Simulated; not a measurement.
**MnGaC6N6: a trial structure relaxed**

The task: take a trial cell of MnGaC6N6 to zero force and stress.

Computed with an electronic-structure code (DFT PBE, scalar-relativistic, plane waves, PAW, unless a step's input says otherwise).

## Step 1: The structure to begin with

Symmetry: Fm-3m, No. 225, cubic system. Conventional cell: a = 10.186 Å, b = 10.186 Å, c = 10.186 Å, α = 90.00°, β = 90.00°, γ = 90.00°. Mn (site symmetry m-3m) has 6 C at 1.94 Å in its first shell of neighbours. Ga (site symmetry m-3m) has 6 N at 1.99 Å in its first shell of neighbours. C (site symmetry 4mm) has 1 N at 1.17 Å and 1 Mn at 1.94 Å in its first shell of neighbours. N (site symmetry 4mm) is surrounded by 1 C at 1.17 Å and 1 Ga at 1.99 Å.

As a file:

```xyz
14
Lattice="0.0000 5.0930 5.0930 5.0930 0.0000 5.0930 5.0930 5.0930 0.0000" Properties=species:S:1:pos:R:3 pbc="T T T"
Mn    0.0000    0.0000    0.0000
Ga    5.0930    5.0930    5.0930
C     1.9380    5.0930    5.0930
C     5.0930    1.9380    5.0930
C     5.0930    5.0930    1.9380
C     8.2480    5.0930    5.0930
C     5.0930    8.2480    5.0930
C     5.0930    5.0930    8.2480
N     3.1080    5.0930    5.0930
N     5.0930    3.1080    5.0930
N     5.0930    5.0930    3.1080
N     7.0780    5.0930    5.0930
N     5.0930    7.0780    5.0930
N     5.0930    5.0930    7.0780
```

A structure generator made this guess: cyanide-bridged rock-salt net of two metals, 0 guest cations a cell (Fm-3m, No. 225). Its size is a rough estimate.

## Step 2: Probe: one point on a coarse mesh

Contents of input.yaml:

```yaml
crystal:
  lattice:
    - [0.0, 5.093, 5.093]
    - [5.093, 0.0, 5.093]
    - [5.093, 5.093, 0.0]
  atoms:
    - { symbol: Mn, position: [0.0, 0.0, 0.0], spin: 4.0 }
    - { symbol: Ga, position: [0.5, 0.5, 0.5] }
    - { symbol: C, position: [0.80973886, 0.19026114, 0.19026114] }
    - { symbol: C, position: [0.19026114, 0.80973886, 0.19026114] }
    - { symbol: C, position: [0.19026114, 0.19026114, 0.80973886] }
    - { symbol: C, position: [0.19026114, 0.80973886, 0.80973886] }
    - { symbol: C, position: [0.80973886, 0.19026114, 0.80973886] }
    - { symbol: C, position: [0.80973886, 0.80973886, 0.19026114] }
    - { symbol: "N", position: [0.69487532, 0.30512468, 0.30512468] }
    - { symbol: "N", position: [0.30512468, 0.69487532, 0.30512468] }
    - { symbol: "N", position: [0.30512468, 0.30512468, 0.69487532] }
    - { symbol: "N", position: [0.30512468, 0.69487532, 0.69487532] }
    - { symbol: "N", position: [0.69487532, 0.30512468, 0.69487532] }
    - { symbol: "N", position: [0.69487532, 0.69487532, 0.30512468] }
basis:
  ecutwfc: 420
kpoints:
  mp_grid: { grid: [4, 4, 4] }
hamiltonian:
  xc: pbe
scf:
  occupations: { method: gaussian, width: 0.1 }
  lower_state_search: "off"
output:
  forces: true
  stress: true
  eigenvalues: true
  populations: true
magnetization:
  spin_polarized: true
```

Started as:

```
dft run input.yaml --threads 1 --pin off --max-ram 2560MiB --backend cpu --events-out ev --progress --plain --runs-dir out
```

The log of the run:

```text
Warning: RAYON_NUM_THREADS=1 ignored (pool sized by the plan → 1); use --threads N
Engine: dft, x86_64-unknown-linux-gnu
Pseudopotentials: kind: paw
Pseudopotential: Mn, paw, valence charge 15, recommended cutoff 420 eV (normal), Mn.paw
Pseudopotential: Ga, paw, valence charge 13, recommended cutoff 420 eV (normal), Ga.paw
Pseudopotential: C, paw, valence charge 4, recommended cutoff 420 eV (normal), C.paw
Pseudopotential: N, paw, valence charge 5, recommended cutoff 420 eV (normal), N.paw
Functional definition: PBE
  parameter kappa = 0.804
  parameter beta = 0.06672455060314922
  exchange = pbe_x(kappa = kappa, mu = beta*pi^2/3)
  correlation = pbe_c(beta = beta)
Crystal: 14 atoms, lattice volume = 264.211 Å³
Basis set: ecut = 420 eV, 5065 PW (Γ), exchange–correlation on 100×100×100 points (8 copies of the dense FFT grid, shifted against one another)
Bands: 57, of which v1, the nominal top of the filled ones, is band 41 counted from 1 (40 counted from 0)
Symmetry: 48 space group operations
Space group: Fm-3m (ITA 225), of the structure as read, at distance tolerance 6.4e-5 Å
Magnetic group: BNS 225.116 (UNI 1618), of the structure as read, at distance tolerance 6.4e-5 Å
k-points: 8 of 64
Non-local potential: Mn, projectors of the file, l = 0: 3, l = 1: 2, l = 2: 3, l = 3: 1
Non-local potential: Ga, projectors of the file, l = 0: 2, l = 1: 2, l = 2: 3, l = 3: 1
Non-local potential: C, projectors of the file, l = 0: 2, l = 1: 2, l = 2: 1
Non-local potential: N, projectors of the file, l = 0: 2, l = 1: 2, l = 2: 1
PAW form: soft (Blöchl's): semilocal exchange-correlation on the pseudo side does not see the compensation charge
PAW one-centre angular grid: Mn, 590 points (default); XC on 64 Gauss nodes
PAW one-centre angular grid: Ga, 590 points (default); XC on 64 Gauss nodes
PAW one-centre angular grid: C, 110 points (default); XC on 64 Gauss nodes
PAW one-centre angular grid: N, 110 points (default); XC on 64 Gauss nodes
Initial density: superposition of atomic densities (chi_scale 0.1, normalization cell, long waves kept (reshape's long-wave potential 0.21 eV rms))
Starting moments: Σ|m| = 4 μB on 1 of 14 sites
Initial wavefunctions: pseudopotential atomic-orbital guess
Functional: x = pbe(κ = 0.804, μ = 0.2195149727645171), c = pbe(β = 0.06672455060314922)
SCF iter   1: F=—  HF=-11503.688588 eV  |F-HF|=—  |Δ(HF+E_count)|=         —  Δρ=1.63e-1 (↑4.66e-2 ↓1.63e-1)  dr2=1.44e2  dr2_m=1.12e1  M=0.577 μB ∫|m|=1.212 μB  β_m=0.30  ethr=3.10e-3  ⟨swp⟩=4.9  Hψ=3715  notcnv=0  defer=14
preconditioner: auto → none  [metal: Δε(μ)=0.021 eV  Ē_g=12.776 eV  σ=0.100 eV  W_gap=0.12  n_scr=58 (ndim 8)  ℏωp=19.7 eV  f_vac=0.279  D(μ)=23.23/eV (n_scr^D=282)  sad-step TF]
SCF iter   2: F=—  HF=-11494.569665 eV  |F-HF|=—  |Δ(HF+E_count)|=    9.12e0  Δρ=9.33e-2 (↑9.33e-2 ↓4.14e-2)  dr2=2.68e1  dr2_m=4.19e0  M=2.000 μB ∫|m|=2.671 μB  β_m=0.30  ethr=3.10e-3  ⟨swp⟩=4.3  Hψ=2074  notcnv=0  defer=137
Mixer restart at iter 2: flushing history
spin-set hold released at iteration 2 (the charge has settled, or the pull on large starting moments outlasts its swing): the magnetisation degrees of freedom join the quasi-Newton model from the next iteration; the mixer history was flushed
SCF iter   3: F=—  HF=-11490.561305 eV  |F-HF|=—  |Δ(HF+E_count)|=    4.01e0  Δρ=6.48e-2 (↑1.97e-2 ↓6.48e-2)  dr2=2.43e1  dr2_m=2.00e0  M=2.000 μB ∫|m|=2.701 μB  β_m=0.29  ethr=3.10e-3  ⟨swp⟩=3.7  Hψ=2164  notcnv=0  defer=135
SCF iter   4: F=—  HF=-11489.455823 eV  |F-HF|=—  |Δ(HF+E_count)|=    1.11e0  Δρ=6.49e-2 (↑6.49e-2 ↓2.26e-2)  dr2=1.74e1  dr2_m=1.53e0  M=2.000 μB ∫|m|=2.602 μB  β_m=0.26  ethr=3.10e-3  ⟨swp⟩=3.9  Hψ=2030  notcnv=0  defer=127
SCF iter   5: F=—  HF=-11487.410052 eV  |F-HF|=—  |Δ(HF+E_count)|=    2.05e0  Δρ=1.35e-2 (↑1.35e-2 ↓1.28e-2)  dr2=7.68e-1  dr2_m=2.27e-1  M=2.000 μB ∫|m|=2.646 μB  β_m=0.25  ethr=3.10e-3  ⟨swp⟩=3.2  Hψ=1946  notcnv=0  defer=127
SCF iter   6: F=—  HF=-11487.403641 eV  |F-HF|=—  |Δ(HF+E_count)|=   6.41e-3  Δρ=6.92e-3 (↑6.92e-3 ↓5.88e-3)  dr2=1.07e-1  dr2_m=6.41e-2  M=2.000 μB ∫|m|=2.633 μB  β_m=0.41  ethr=9.37e-4  ⟨swp⟩=3.0  Hψ=1426  notcnv=0  defer=123
SCF iter   7: F=—  HF=-11487.423340 eV  |F-HF|=—  |Δ(HF+E_count)|=   1.97e-2  Δρ=4.25e-3 (↑4.25e-3 ↓1.13e-3)  dr2=4.61e-2  dr2_m=1.38e-2  M=2.000 μB ∫|m|=2.615 μB  β_m=0.49  ethr=1.31e-4  ⟨swp⟩=2.0  Hψ=1598  notcnv=0  defer=123
SCF iter   8: F=—  HF=-11487.424893 eV  |F-HF|=—  |Δ(HF+E_count)|=   1.55e-3  Δρ=7.32e-4 (↑6.50e-4 ↓7.32e-4)  dr2=8.47e-4  dr2_m=7.41e-4  M=2.000 μB ∫|m|=2.609 μB  β_m=0.62  ethr=5.63e-5  ⟨swp⟩=2.1  Hψ=1032  notcnv=0  defer=123
SCF iter   9: F=—  HF=-11487.424915 eV  |F-HF|=—  |Δ(HF+E_count)|=   2.21e-5  Δρ=2.84e-4 (↑1.81e-4 ↓2.84e-4)  dr2=1.20e-4  dr2_m=1.07e-4  M=2.000 μB ∫|m|=2.608 μB  β_m=0.63  ethr=1.03e-6  ⟨swp⟩=2.0  Hψ=1493  notcnv=0  defer=123
SCF iter  10: F=—  HF=-11487.424930 eV  |F-HF|=—  |Δ(HF+E_count)|=   1.47e-5  Δρ=1.44e-4 (↑1.16e-4 ↓1.44e-4)  dr2=2.11e-5  dr2_m=3.81e-5  M=2.000 μB ∫|m|=2.609 μB  β_m=0.70  ethr=1.47e-7  ⟨swp⟩=2.0  Hψ=1208  notcnv=0  defer=123
SCF iter  11: F=—  HF=-11487.424814 eV  |F-HF|=—  |Δ(HF+E_count)|=   1.15e-4  Δρ=5.18e-5 (↑4.27e-5 ↓5.18e-5)  dr2=1.99e-5  dr2_m=5.11e-7  M=2.000 μB ∫|m|=2.610 μB  β_m=0.72  ethr=2.58e-8  ⟨swp⟩=2.0  Hψ=1561  notcnv=0  defer=123
SCF iter  12: F=—  HF=-11487.424812 eV  |F-HF|=—  |Δ(HF+E_count)|=   2.40e-6  Δρ=8.18e-6 (↑7.39e-6 ↓8.18e-6)  dr2=1.90e-7  dr2_m=9.89e-8  M=2.000 μB ∫|m|=2.610 μB  β_m=0.86  ethr=2.43e-8  ⟨swp⟩=2.7  Hψ=1337  notcnv=0  defer=123
SCF iter  13: F=-11487.424812 eV  HF=-11487.424812 eV  |F-HF|=7.34e-8  |Δ(HF+E_count)|=   1.05e-7  Δρ=3.90e-6 (↑3.90e-6 ↓1.71e-6)  dr2=8.85e-8  dr2_m=6.78e-9  M=2.000 μB ∫|m|=2.610 μB  ethr=1.22e-10  ⟨swp⟩=11.5  Hψ=4466  notcnv=0
SCF 1 converged in 13 iterations: F = -11487.424812 eV  dr2 = 8.85e-8
SCF converged after 13 iterations
Magnetization: 2.0000 μB (42.0000 up, 40.0000 down)
Absolute magnetization: 2.6103 μB (∫|ρ↑−ρ↓|, with the PAW one-centre terms)
Spin contamination: 0.0403 ħ² per cell (⟨S²⟩ above its minimum at these occupations)
Per-site moments (μB) at R_I (Å): [(1.5337808263289474, 0.7994249884664999), (-0.002248120894554079, 0.8188125039269998), (-0.01639867405141491, 0.48262500760649996), (-0.016398674051414926, 0.48262500760649996), (-0.016398674051414944, 0.48262500760649996), (-0.016398674051414926, 0.48262500760650023), (-0.01639867405141496, 0.48262500760650023), (-0.016398674051414933, 0.48262500760650023), (0.027857815237935263, 0.48262500760649996), (0.027857815237935228, 0.48262500760649996), (0.02785781523793525, 0.48262500760649996), (0.02785781523793528, 0.48262500760650023), (0.027857815237935287, 0.48262500760650023), (0.027857815237935315, 0.48262500760650023)]
Free energy (F): -11487.424812 eV
Harris-Foulkes:  -11487.424812 eV  (|F-HF|=7.34e-8)
Internal energy: -11487.389063 eV  (E = F + TS)
E sigma→0 (E₀):  -11487.406937 eV
Entropy (-TS):   -0.035749 eV (-2.554 meV/atom)
Fermi energy:    0.509659 eV
--- Per-component energies (eV) ---
  E_band       = -985.199004
  E_kinetic    = 1707.857883
  E_local      = -11055.082727  (includes V_loc(G=0)·N_el)
  E_nonlocal   = 1119.928473
  E_hartree    = 4553.051289
  E_xc         = -811.873558
  E_vxc        = -991.726366  (∫ρ·V_xc dr)
  E_paw        = -4653.197265  (= ΣΔE_a)
  E_vpaw       = -872.271953  (= ΣTr[D̂ρ^β])
  E_aug_tail   = 0.000543  (compensation charges beyond the density's cutoff)
  E_ewald      = -2348.073702
  E_smearing   = -0.035749  (= −TS)
  E_closure    = -0.000000  (closes the sum)
  Σ components = -11487.424812   (vs F -11487.424812, Δ=0.00e0)
--- Forces (eV/Å), atoms counted from 1 ---
  atom   1  Mn    -0.00000000     0.00000000     0.00000000
  atom   2  Ga     0.00000000    -0.00000000     0.00000000
  atom   3  C      0.57782443     0.00000000     0.00000000
  atom   4  C     -0.00000000     0.57782443     0.00000000
  atom   5  C     -0.00000000     0.00000000     0.57782443
  atom   6  C     -0.57782443    -0.00000000     0.00000000
  atom   7  C      0.00000000    -0.57782443     0.00000000
  atom   8  C     -0.00000000     0.00000000    -0.57782443
  atom   9  N     -1.05128135     0.00000000     0.00000000
  atom  10  N      0.00000000    -1.05128135    -0.00000000
  atom  11  N      0.00000000     0.00000000    -1.05128135
  atom  12  N      1.05128135     0.00000000     0.00000000
  atom  13  N     -0.00000000     1.05128135    -0.00000000
  atom  14  N     -0.00000000     0.00000000     1.05128135
  max |Σ_I F_I| component: 4.40e-16 eV/Å
--- Stress (GPa, compression-positive) ---
        1.703910       0.000000       0.000000
        0.000000       1.703910       0.000000
        0.000000      -0.000000       1.703910
  P = ⅓ Tr σ = 1.7039 GPa (17.039 kbar)
--- Band table (eV; the first three rows and the last of 16) ---
  k-point 0 ↑: bands = ["-79.8661", "-48.5940", "-48.5940", "-48.5940", "-17.2636", "-16.8848", "-16.8848", "-16.8848", "-16.8315", "-16.8315", "-13.6220", "-13.6220", "-13.3821", "-13.3821", "-13.3821", "-9.8280", "-6.9553", "-6.9553", "-6.9553", "-6.8866", "-5.5761", "-5.5761", "-4.1323", "-4.1323", "-4.1323", "-3.7408", "-3.7408", "-3.7408", "-3.3274", "-3.3274", "-2.7132", "-2.7132", "-2.7132", "-2.5969", "-2.5969", "-2.5969", "-2.1058", "-2.1058", "-2.1058", "-1.1894", "-1.1894", "-1.1894", "4.0264", "4.0264", "4.4454", "4.4454", "4.4454", "5.1820", "5.1820", "5.1820", "5.5758", "5.9199", "5.9199", "5.9199", "7.1219", "7.5591", "7.6264"]
  k-point 1 ↑: bands = ["-79.8661", "-48.5940", "-48.5940", "-48.5940", "-17.2315", "-16.9232", "-16.8771", "-16.8771", "-16.8394", "-16.8394", "-13.6240", "-13.6240", "-13.3821", "-13.3821", "-13.3821", "-9.6965", "-7.7292", "-6.9052", "-6.9052", "-6.0913", "-5.4996", "-5.4996", "-4.2870", "-4.2744", "-4.2744", "-3.9514", "-3.9514", "-3.7319", "-3.2350", "-3.2350", "-2.8884", "-2.8884", "-2.7055", "-2.6346", "-2.4782", "-2.4782", "-2.2037", "-2.0102", "-2.0102", "-1.0702", "-1.0446", "-1.0446", "3.9677", "3.9677", "4.5111", "4.6044", "4.6044", "5.0047", "5.2896", "5.2896", "5.8462", "5.8462", "5.9336", "6.1221", "7.2012", "7.2269", "7.2269"]
  k-point 2 ↑: bands = ["-79.8661", "-48.5940", "-48.5940", "-48.5940", "-17.1886", "-16.9723", "-16.8590", "-16.8590", "-16.8576", "-16.8576", "-13.6259", "-13.6259", "-13.3821", "-13.3820", "-13.3820", "-9.5254", "-8.1355", "-6.8532", "-6.8532", "-5.6359", "-5.3662", "-5.3662", "-4.6445", "-4.6445", "-4.5157", "-3.7606", "-3.7606", "-3.7140", "-3.4237", "-3.4237", "-2.9317", "-2.9317", "-2.8015", "-2.4790", "-2.4790", "-2.4647", "-2.3922", "-1.8512", "-1.8512", "-0.9641", "-0.9236", "-0.9236", "3.9108", "3.9108", "4.6707", "4.7523", "4.9738", "4.9738", "5.0540", "5.0540", "6.0784", "6.0784", "6.4259", "6.6744", "6.6744", "6.6823", "6.9384"]
  k-point 7 ↓: bands = ["-77.9649", "-46.7344", "-46.7344", "-46.7344", "-17.1097", "-16.8979", "-16.8297", "-16.8297", "-16.7914", "-16.7879", "-13.6359", "-13.6265", "-13.3834", "-13.3834", "-13.3833", "-9.4889", "-7.8097", "-6.8168", "-6.8168", "-6.4546", "-5.3655", "-4.5818", "-4.5432", "-4.3341", "-4.3341", "-3.5987", "-3.5987", "-3.3098", "-3.2367", "-3.1708", "-3.0052", "-2.8985", "-2.8985", "-2.6638", "-2.4128", "-2.4128", "-2.0486", "-1.9379", "-1.9379", "0.5743", "0.5743", "0.8069", "4.4369", "4.5837", "4.9048", "4.9048", "5.4757", "5.4785", "5.5032", "5.5032", "5.7743", "5.7743", "5.9670", "6.1112", "7.0393", "7.0393", "7.0926"]
--- Löwdin populations: 14 sites ---
  site symbol       q [e]    m [muB]
     0     Mn     14.1787     1.8843
     1     Ga     12.1974    -0.0098
     2      C      3.9928    -0.0622
     3      C      3.9928    -0.0622
     4      C      3.9928    -0.0622
     5      C      3.9928    -0.0622
     6      C      3.9928    -0.0622
     7      C      3.9928    -0.0622
     8      N      5.1674     0.0825
     9      N      5.1674     0.0825
    10      N      5.1674     0.0825
    11      N      5.1674     0.0825
    12      N      5.1674     0.0825
    13      N      5.1674     0.0825
  spilling = 0.008079 (of n_electrons = 82.000000)
```

Wall time 12 s (1 thread of Intel Xeon 6975P-C (Granite Rapids), shared host); peak memory 0.69 GiB.

Per atom:

| atom | moment in the atom's sphere (μB) | Löwdin electrons |
| --- | --- | --- |
| Mn1 | 1.53 | 14.18 |
| Ga2 | 0.00 | 12.20 |
| C3 | -0.02 | 3.99 |
| C4 | -0.02 | 3.99 |
| C5 | -0.02 | 3.99 |
| C6 | -0.02 | 3.99 |
| C7 | -0.02 | 3.99 |
| C8 | -0.02 | 3.99 |
| N9 | 0.03 | 5.17 |
| N10 | 0.03 | 5.17 |
| N11 | 0.03 | 5.17 |
| N12 | 0.03 | 5.17 |
| N13 | 0.03 | 5.17 |
| N14 | 0.03 | 5.17 |

The Löwdin counts miss 0.66 of the 82 electrons, which the atomic orbitals do not span, so they are no charges.

Read-out: pressure 1.7 GPa, largest force 1.05 eV/Å, gap on this mesh none (metal). A cheap, loose relaxation comes first.

[end of part 1 of 4]
